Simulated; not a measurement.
# Sr4NbO: what a guessed cell relaxes into, part 3 of 3

Where does this trial cell of Sr4NbO go when cell and atoms are let free?

DFT PBE, scalar-relativistic, plane waves, PAW.

**5. Changed: mp_grid.grid [4, 4, 4]**

input.yaml reads:

```yaml
crystal:
  lattice:
    - [0.0, 4.881330588, 4.881330588]
    - [4.881330588, 0.0, 4.881330588]
    - [4.881330588, 4.881330588, 0.0]
  atoms:
    - { symbol: Sr, position: [0.3746122872, 0.3746122872, 0.8761631385] }
    - { symbol: Sr, position: [0.3746122872, 0.8761631385, 0.3746122872] }
    - { symbol: Sr, position: [0.8761631385, 0.3746122872, 0.3746122872] }
    - { symbol: Sr, position: [0.3746122872, 0.3746122872, 0.3746122872] }
    - { symbol: Nb, position: [0.0, 0.0, 0.0], spin: 3.62 }
    - { symbol: O, position: [0.75, 0.75, 0.75], spin: -0.28 }
basis:
  ecutwfc: 420
kpoints:
  mp_grid: { grid: [4, 4, 4] }
hamiltonian:
  xc: pbe
scf:
  occupations: { method: gaussian, width: 0.1 }
output:
  forces: true
  eigenvalues: true
  stress: true
magnetization:
  spin_polarized: true
relax:
  adjacent_minimum: "off"
  f_tol: 0.01
  max_steps: 80
  cell: { stress_tol: 0.05 }
```

Command:

```
> dft run input.yaml --threads 1 --pin off --max-ram 2560MiB --backend cpu --events-out ev --progress --plain --runs-dir out
```

Output:

```text
Warning: RAYON_NUM_THREADS=1 ignored (pool sized by the plan → 1); use --threads N
The last accepted step is kept in <dir> (removed where the run ends without a failure and the disk answers)
Engine: dft, x86_64-unknown-linux-gnu
Pseudopotentials: kind: paw
Pseudopotential: Sr, paw, valence charge 10, recommended cutoff 420 eV (normal), Sr.paw
Pseudopotential: Nb, paw, valence charge 13, recommended cutoff 420 eV (normal), Nb.paw
Pseudopotential: O, paw, valence charge 6, recommended cutoff 420 eV (normal), O.paw
Functional definition: PBE
  parameter kappa = 0.804
  parameter beta = 0.06672455060314922
  exchange = pbe_x(kappa = kappa, mu = beta*pi^2/3)
  correlation = pbe_c(beta = beta)
Crystal: 6 atoms, lattice volume = 232.619 Å³
Basis set: ecut = 420 eV, 4573 PW (Γ), exchange–correlation on 96×96×96 points (8 copies of the dense FFT grid, shifted against one another)
Bands: 38, of which v1, the nominal top of the filled ones, is band 30 counted from 1 (29 counted from 0)
Symmetry: 24 space group operations
Space group: F-43m (ITA 216), of the structure as read, at distance tolerance 6.2e-5 Å
Magnetic group: BNS 216.74 (UNI 1576), of the structure as read, at distance tolerance 6.2e-5 Å
k-points: 8 of 64 (time reversal used)
Non-local potential: Sr, projectors of the file, l = 0: 3, l = 1: 2, l = 2: 2
Non-local potential: Nb, projectors of the file, l = 0: 3, l = 1: 2, l = 2: 2, l = 3: 1
Non-local potential: O, projectors of the file, l = 0: 2, l = 1: 2, l = 2: 1
PAW form: soft (Blöchl's): semilocal exchange-correlation on the pseudo side does not see the compensation charge
PAW one-centre angular grid: Sr, 110 points (default); XC on 64 Gauss nodes
PAW one-centre angular grid: Nb, 590 points (default); XC on 64 Gauss nodes
PAW one-centre angular grid: O, 110 points (default); XC on 64 Gauss nodes
Starting moments: Σ|m| = 3.9 μB on 2 of 6 sites
Initial wavefunctions: pseudopotential atomic-orbital guess
Functional: x = pbe(κ = 0.804, μ = 0.2195149727645171), c = pbe(β = 0.06672455060314922)
SCF iter   1: F=—  HF=-19268.226849 eV  |F-HF|=—  |Δ(HF+E_count)|=         —  Δρ=1.08e-1 (↑9.96e-2 ↓1.08e-1)  dr2=2.19e2  dr2_m=2.96e-1  M=3.984 μB ∫|m|=4.090 μB  β_m=0.30  ethr=3.10e-3  ⟨swp⟩=14.2  Hψ=4196  notcnv=0
Mixer restart at iter 1: flushing history
preconditioner: auto → Kerker (q_TF=auto, 2.171 Å⁻¹)  [metal: Δε(μ)=0.021 eV  Ē_g=2.814 eV  σ=0.100 eV  W_gap=0.12  n_scr=50 (ndim 8)  ℏωp=10.6 eV  f_vac=0.000  D(μ)=16.21/eV (n_scr^D=168)]
spin=Collinear: Kerker preconditioning applied to the charge; magnetization (m = ρ↑ − ρ↓) channel mixes plain (no charge-response kernel on spin).
SCF iter   2: F=—  HF=-19285.798116 eV  |F-HF|=—  |Δ(HF+E_count)|=    1.76e1  Δρ=2.69e-2 (↑2.69e-2 ↓1.61e-2)  dr2=1.65e1  dr2_m=2.69e-1  M=3.201 μB ∫|m|=4.714 μB  β_m=0.33  ethr=3.10e-3  ⟨swp⟩=9.8  Hψ=2989  notcnv=0  defer=19
SCF iter   3: F=—  HF=-19284.253601 eV  |F-HF|=—  |Δ(HF+E_count)|=    1.54e0  Δρ=1.81e-2 (↑1.27e-2 ↓1.81e-2)  dr2=5.04e0  dr2_m=1.39e-1  M=3.353 μB ∫|m|=4.988 μB  β_m=0.62  ethr=3.10e-3  ⟨swp⟩=5.9  Hψ=1315  notcnv=0  defer=22
SCF iter   4: F=—  HF=-19286.285480 eV  |F-HF|=—  |Δ(HF+E_count)|=    2.03e0  Δρ=1.38e-2 (↑1.38e-2 ↓6.66e-3)  dr2=1.50e0  dr2_m=3.63e-2  M=4.090 μB ∫|m|=5.244 μB  β_m=0.74  ethr=3.10e-3  ⟨swp⟩=5.5  Hψ=1406  notcnv=0  defer=21
SCF iter   5: F=—  HF=-19287.082465 eV  |F-HF|=—  |Δ(HF+E_count)|=   7.97e-1  Δρ=8.29e-3 (↑8.29e-3 ↓3.58e-3)  dr2=7.16e-1  dr2_m=1.82e-2  M=4.311 μB ∫|m|=5.175 μB  β_m=0.87  ethr=2.54e-3  ⟨swp⟩=2.9  Hψ=926  notcnv=0  defer=18
SCF iter   6: F=—  HF=-19287.224257 eV  |F-HF|=—  |Δ(HF+E_count)|=   1.42e-1  Δρ=1.86e-3 (↑1.86e-3 ↓1.44e-3)  dr2=9.19e-2  dr2_m=3.63e-4  M=4.393 μB ∫|m|=5.088 μB  β_m=0.94  ethr=1.21e-3  ⟨swp⟩=4.3  Hψ=1092  notcnv=0  defer=20
SCF iter   7: F=—  HF=-19287.218873 eV  |F-HF|=—  |Δ(HF+E_count)|=         —  Δρ=9.15e-4 (↑9.03e-4 ↓9.15e-4)  dr2=1.83e-2  dr2_m=5.90e-5  M=4.350 μB ∫|m|=5.083 μB  β_m=0.94  ethr=1.56e-4  ⟨swp⟩=2.1  Hψ=736  notcnv=0  defer=18
Mixer restart at iter 7: flushing history
SCF iter   8: F=—  HF=-19287.218637 eV  |F-HF|=—  |Δ(HF+E_count)|=   2.36e-4  Δρ=1.04e-3 (↑1.04e-3 ↓1.04e-3)  dr2=8.56e-3  dr2_m=2.45e-5  M=4.338 μB ∫|m|=5.077 μB  β_m=0.81  ethr=3.11e-5  ⟨swp⟩=3.4  Hψ=923  notcnv=0  defer=18
SCF iter   9: F=—  HF=-19287.222391 eV  |F-HF|=—  |Δ(HF+E_count)|=   3.75e-3  Δρ=2.88e-4 (↑2.62e-4 ↓2.88e-4)  dr2=1.54e-3  dr2_m=7.87e-5  M=4.326 μB ∫|m|=5.087 μB  β_m=0.91  ethr=1.45e-5  ⟨swp⟩=2.8  Hψ=859  notcnv=0  defer=18
SCF iter  10: F=—  HF=-19287.222444 eV  |F-HF|=—  |Δ(HF+E_count)|=   5.24e-5  Δρ=3.71e-4 (↑3.71e-4 ↓8.43e-5)  dr2=3.71e-4  dr2_m=8.73e-5  M=4.309 μB ∫|m|=5.104 μB  β_m=0.95  ethr=2.61e-6  ⟨swp⟩=2.1  Hψ=756  notcnv=0  defer=18
SCF iter  11: F=—  HF=-19287.222583 eV  |F-HF|=—  |Δ(HF+E_count)|=   1.39e-4  Δρ=1.59e-4 (↑9.61e-5 ↓1.59e-4)  dr2=9.09e-5  dr2_m=2.06e-5  M=4.306 μB ∫|m|=5.112 μB  β_m=0.92  ethr=6.28e-7  ⟨swp⟩=3.0  Hψ=850  notcnv=0  defer=18
SCF iter  12: F=—  HF=-19287.222635 eV  |F-HF|=—  |Δ(HF+E_count)|=   5.21e-5  Δρ=9.12e-5 (↑3.58e-5 ↓9.12e-5)  dr2=4.71e-5  dr2_m=3.26e-6  M=4.304 μB ∫|m|=5.117 μB  β_m=0.96  ethr=1.54e-7  ⟨swp⟩=2.1  Hψ=859  notcnv=0  defer=18
SCF iter  13: F=—  HF=-19287.222647 eV  |F-HF|=—  |Δ(HF+E_count)|=   1.25e-5  Δρ=3.93e-5 (↑1.09e-5 ↓3.93e-5)  dr2=3.00e-6  dr2_m=1.28e-6  M=4.304 μB ∫|m|=5.122 μB  β_m=0.98  ethr=7.99e-8  ⟨swp⟩=2.2  Hψ=781  notcnv=0  defer=18
SCF iter  14: F=—  HF=-19287.222649 eV  |F-HF|=—  |Δ(HF+E_count)|=   1.39e-6  Δρ=1.43e-5 (↑1.43e-5 ↓5.06e-6)  dr2=1.56e-6  dr2_m=7.03e-8  M=4.304 μB ∫|m|=5.126 μB  β_m=0.99  ethr=5.09e-9  ⟨swp⟩=3.4  Hψ=899  notcnv=0  defer=18
SCF iter  15: F=—  HF=-19287.222649 eV  |F-HF|=—  |Δ(HF+E_count)|=   5.12e-7  Δρ=4.93e-6 (↑4.93e-6 ↓2.23e-6)  dr2=6.34e-8  dr2_m=2.25e-8  M=4.304 μB ∫|m|=5.126 μB  β_m=1.00  ethr=2.64e-9  ⟨swp⟩=2.5  Hψ=741  notcnv=0  defer=18
SCF iter  16: F=—  HF=-19287.222649 eV  |F-HF|=—  |Δ(HF+E_count)|=   8.07e-8  Δρ=1.02e-6 (↑7.01e-7 ↓1.02e-6)  dr2=1.07e-8  dr2_m=5.24e-10  M=4.305 μB ∫|m|=5.127 μB  β_m=1.00  ethr=1.07e-10  ⟨swp⟩=3.5  Hψ=993  notcnv=0  defer=18
iter 17 did not close the SCF: its close was put off until two iterations running show no level that it waits for move by more than its bar (scf_convergence_deferred on its scf_iter line)
SCF iter  17: F=-19287.222649 eV  HF=-19287.222649 eV  |F-HF|=6.17e-9  |Δ(HF+E_count)|=   4.22e-9  Δρ=6.41e-7 (↑6.41e-7 ↓5.39e-7)  dr2=7.69e-9  dr2_m=1.13e-10  M=4.305 μB ∫|m|=5.127 μB  β_m=1.00  ethr=1.82e-11  ⟨swp⟩=14.2  Hψ=3302  notcnv=0
iter 18 did not close the SCF: its close was put off until two iterations running show no level that it waits for move by more than its bar (scf_convergence_deferred on its scf_iter line)
SCF iter  18: F=-19287.222649 eV  HF=-19287.222649 eV  |F-HF|=3.27e-11  |Δ(HF+E_count)|=  4.66e-10  Δρ=1.73e-7 (↑1.73e-7 ↓8.03e-8)  dr2=1.59e-10  dr2_m=1.95e-11  M=4.305 μB ∫|m|=5.127 μB  β_m=1.00  ethr=1.30e-11  ⟨swp⟩=1.6  Hψ=1532  notcnv=0
iter 19 did not close the SCF: its close was put off until two iterations running show no level that it waits for move by more than its bar (scf_convergence_deferred on its scf_iter line)
SCF iter  19: F=-19287.222649 eV  HF=-19287.222649 eV  |F-HF|=2.55e-11  |Δ(HF+E_count)|=  8.37e-11  Δρ=7.73e-8 (↑7.73e-8 ↓3.99e-8)  dr2=4.95e-11  dr2_m=3.08e-12  M=4.305 μB ∫|m|=5.127 μB  β_m=1.00  ethr=1.00e-12  ⟨swp⟩=1.0  Hψ=1429  notcnv=0
SCF iter  20: F=-19287.222649 eV  HF=-19287.222649 eV  |F-HF|=3.64e-12  |Δ(HF+E_count)|=  1.82e-11  Δρ=4.26e-8 (↑4.26e-8 ↓2.36e-8)  dr2=1.49e-11  dr2_m=1.21e-12  M=4.305 μB ∫|m|=5.127 μB  ethr=1.00e-12  ⟨swp⟩=1.1  Hψ=1340  notcnv=0
SCF 1 converged in 20 iterations: F = -19287.222649 eV  dr2 = 1.49e-11
relax step   1: F+E_penalty+E_count = -19287.22264912 eV  Δ(F+E_penalty+E_count) = +0.000e0 eV  max|allowed force component| = 2.385e-3 eV/Å  Δτ_max = 0.0000 Å  P = +0.217 GPa  Ω = 232.619 Å³  (20 SCF iters, dr2 threshold 1.00e-7 eV, accepted)
[... 19 lines left out ...]
relax step   2: F+E_penalty+E_count = -19287.22387263 eV  Δ(F+E_penalty+E_count) = -1.224e-3 eV  max|allowed force component| = 3.274e-3 eV/Å  Δτ_max = 0.0008 Å  P = +0.118 GPa  Ω = 234.389 Å³  energy of the carried Pulay correction = -6.272e-4 eV  (10 SCF iters, dr2 threshold 1.18e-7 eV, accepted)
[... 17 lines left out ...]
relax step   3: F+E_penalty+E_count = -19287.22301465 eV  Δ(F+E_penalty+E_count) = +8.580e-4 eV  max|allowed force component| = 4.436e-2 eV/Å  Δτ_max = 0.0052 Å  P = -0.020 GPa  Ω = 236.852 Å³  energy of the carried Pulay correction = -1.491e-3 eV  (11 SCF iters, dr2 threshold 3.51e-8 eV, accepted)
[... 15 lines left out ...]
relax step   4: F+E_penalty+E_count = -19287.22371292 eV  Δ(F+E_penalty+E_count) = -6.983e-4 eV  max|allowed force component| = 8.481e-3 eV/Å  Δτ_max = 0.0060 Å  P = -0.020 GPa  Ω = 236.972 Å³  energy of the carried Pulay correction = -1.534e-3 eV  (8 SCF iters, dr2 threshold 1.23e-7 eV, accepted)
[... 18 lines left out ...]
relax step   5: F+E_penalty+E_count = -19287.22563340 eV  Δ(F+E_penalty+E_count) = -1.920e-3 eV  max|allowed force component| = 8.493e-3 eV/Å  Δτ_max = 0.0000 Å  P = -0.008 GPa  Ω = 236.972 Å³  stress off target by 8.45e-3 GPa  SCF on the basis re-selected at this cell (its energy is not comparable with the rows above)  (12 SCF iters)
basis re-selected at this cell: Δ(F+E_penalty+E_count) = -1.920e-3 eV, ΔP = +0.012 GPa vs the last step (what re-selecting the basis moved, of the pressure what is left beyond the Pulay correction that the steps carried, after the strain that the cell walked since its last selection, with what the two solves' SCF thresholds leave and, on support functions, any second-order correction that the steps lacked; it is no measure of the basis error at this ecutwfc). This SCF's stress stands 8.45e-3 GPa from its target on what of the cell is left free (relax.cell.stress_tol is 5.00e-2 GPa) and its largest allowed force component is 8.49e-3 eV/Å (relax.f_tol is 1.00e-2 eV/Å): within both
SCF converged after 12 iterations
Magnetization: 4.3209 μB (31.6605 up, 27.3395 down)
Absolute magnetization: 5.1820 μB (∫|ρ↑−ρ↓|, with the PAW one-centre terms)
Spin contamination: 0.3988 ħ² per cell (⟨S²⟩ above its minimum at these occupations)
Per-site moments (μB) at R_I (Å): [(0.04624006473999091, 1.427015217533931), (0.046240064739991385, 1.427015217533931), (0.04624006473999116, 1.427015217533931), (0.04624006473999143, 1.427015217533931), (3.322934038170089, 1.6793032502603704), (-0.27975598090363274, 1.6804984840370896)]
Free energy (F): -19287.225633 eV
Harris-Foulkes:  -19287.225633 eV  (|F-HF|=0.00e0)
Internal energy: -19287.193489 eV  (E = F + TS)
E sigma→0 (E₀):  -19287.209561 eV
Entropy (-TS):   -0.032145 eV (-5.357 meV/atom)
Fermi energy:    5.813045 eV
--- Per-component energies (eV) ---
  E_band       = -734.492898
  E_kinetic    = 1531.696215
  E_local      = -4585.965931  (includes V_loc(G=0)·N_el)
  E_nonlocal   = 983.250671
  E_hartree    = 1291.295516
  E_xc         = -932.216127
  E_vxc        = -941.416075  (∫ρ·V_xc dr)
  E_paw        = -14009.683031  (= ΣΔE_a)
  E_vpaw       = -304.651098  (= ΣTr[D̂ρ^β])
  E_aug_tail   = 0.002239  (compensation charges beyond the density's cutoff)
  E_ewald      = -3565.573040
  E_smearing   = -0.032145  (= −TS)
  E_closure    = 0.000000  (closes the sum)
  Σ components = -19287.225633   (vs F -19287.225633, Δ=0.00e0)
--- Forces (eV/Å), atoms counted from 1 ---
  atom   1  Sr    -0.00849280    -0.00849280     0.00849280
  atom   2  Sr    -0.00849280     0.00849280    -0.00849280
  atom   3  Sr     0.00849280    -0.00849280    -0.00849280
  atom   4  Sr     0.00849280     0.00849280     0.00849280
  atom   5  Nb     0.00000000     0.00000000    -0.00000000
  atom   6  O     -0.00000000     0.00000000     0.00000000
  max |Σ_I F_I| component: 4.11e-17 eV/Å
--- Stress (GPa, compression-positive) ---
       -0.008451       0.000000       0.000000
       -0.000000      -0.008451      -0.000000
        0.000000       0.000000      -0.008451
  P = ⅓ Tr σ = -0.0085 GPa (-0.085 kbar)
--- Band table (eV; the first three rows and the last of 16) ---
  k-point 0 ↑: bands = ["-49.9207", "-30.6281", "-30.5031", "-30.5031", "-30.5031", "-26.0742", "-26.0742", "-26.0742", "-13.3472", "-12.8608", "-12.8608", "-12.8608", "-12.7130", "-12.7130", "-12.3417", "-12.3417", "-12.3417", "-12.2078", "-12.2078", "-12.2078", "-9.2443", "2.1945", "4.2625", "4.5932", "4.5932", "4.5932", "5.0154", "5.0154", "5.0154", "5.0842", "5.0842", "6.1115", "6.1115", "6.1115", "6.3767", "6.3767", "6.3767", "7.3656"]
[... 3 lines left out ...]
--- Relaxed structure (4 steps of the walk, 4 accepted, 1 SCFs on fresh bases) ---
  F+E_penalty+E_count = -19287.22563340 eV   max|allowed force component| = 8.493e-3 eV/Å   (the final SCF, on the basis selected at the relaxed cell)
  cell:  # Å, volume = 236.9722 Å³
    - [-2.025410383075997e-33, 4.911594119639902, 4.911594119639902]
    - [4.911594119639902, 3.2482996709709386e-34, 4.911594119639902]
    - [4.911594119639902, 4.911594119639902, -1.5286116098686778e-34]
  atoms:
    - { symbol: Sr, position: [0.37451084819029135, 0.37451084819029135, 0.876467455429126] }
    - { symbol: Sr, position: [0.37451084819029135, 0.876467455429126, 0.37451084819029135] }
    - { symbol: Sr, position: [0.876467455429126, 0.37451084819029135, 0.37451084819029135] }
    - { symbol: Sr, position: [0.37451084819029135, 0.37451084819029135, 0.37451084819029135] }
    - { symbol: Nb, position: [1.1551866637896862e-17, 1.1575928772848625e-17, 1.1535208236776414e-17] }
    - { symbol: O, position: [0.75, 0.75, 0.75] }
```

Wall time 37 s (1 thread of AMD EPYC 9R45 (Zen 5), shared host); peak memory 0.57 GiB.

```
    run     ending  energy change  pressure (GPa)  gap (eV)  abs. moment (μB)  force (eV/Å)  cycles     time
 step 4  converged              0             0.0      0.00              5.16          0.01       -  2.1 min
variant  converged  -0.2 meV/atom             0.0      0.00              5.18          0.01       -     37 s
```

Changing the k-point mesh moves the energy by -0.2 meV/atom, and the final volume goes from 236.62 to 236.97 Å³. Sampling errors of the energy have no fixed sign.

**6. Outcome**

The summary covers parts 1 to 3. Changes of volume or cell count from the first structure of part 1.

| quantity | value |
| --- | --- |
| symmetry at the end (tolerance 0.05 Å) | space group F-43m (No. 216) |
| conventional cell | a = 9.818 Å, b = 9.818 Å, c = 9.818 Å, α = 90.00°, β = 90.00°, γ = 90.00° |
| volume | 39.44 Å³/atom |
| energy over the elements (uncorrected; H, N, O, F and Cl as molecules) | +1.15 eV/atom |
| gap on the mesh | none (metal) |
| total moment | 4.37 μB/cell |

The space group F-43m (No. 216) is kept, and the volume per atom grows by 47.7 % from the first guess. The formation energy is positive, so the separate elements lie lower. No finished test with a distortion of lower symmetry is shown, so the end may be a saddle point. Other magnetic orders were not searched.
